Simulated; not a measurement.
# HBr: the cost of one run

Method: reference: DFT, HSE06, plane waves, PAW.

1 further run of the same task is left out (it didn't finish).

## 1. The starting structure

Symmetry: Fm-3m, No. 225, cubic system. The conventional cell has a = 4.820 Å, b = 4.820 Å, c = 4.820 Å, α = 90.00°, β = 90.00°, γ = 90.00°. H (site symmetry m-3m) has 6 Br at 2.41 Å as nearest neighbours. Br (site symmetry m-3m) is surrounded by 6 H at 2.41 Å.

Coordinates:

```xyz
2
Lattice="0.0000 2.4100 2.4100 2.4100 0.0000 2.4100 2.4100 2.4100 0.0000" Properties=species:S:1:pos:R:3 pbc="T T T"
H     0.0000    0.0000    0.0000
Br    2.4100    2.4100    2.4100
```

## 2. Baseline

Input file input.yaml:

```yaml
crystal:
  lattice:
    - [0.0, 2.40998985, 2.40998985]
    - [2.40998985, 0.0, 2.40998985]
    - [2.40998985, 2.40998985, 0.0]
  atoms:
    - { symbol: H, position: [0.0, 0.0, 0.0] }
    - { symbol: Br, position: [0.5, 0.5, 0.5] }
kpoints:
  mp_grid: { grid: [4, 4, 4] }
hamiltonian:
  xc: hse06
scf:
  occupations: { method: fermi_dirac, width: 0.02 }
  n_extra_bands: 4
output:
  forces: true
  stress: true
  eigenvalues: true
  write_density: true
  write_potential: true
  elf: true
  volumetric_format: npy
```

Command:

```
$ dft run input.yaml --threads 4 --pin off --max-ram 3686MiB --backend cpu --events-out ev --progress --plain --runs-dir out
```

What time and memory should one allow on 4 threads of Intel Xeon Platinum 8559C (Emerald Rapids), shared host?

About 1.8 s, with a peak of 0.53 GiB.
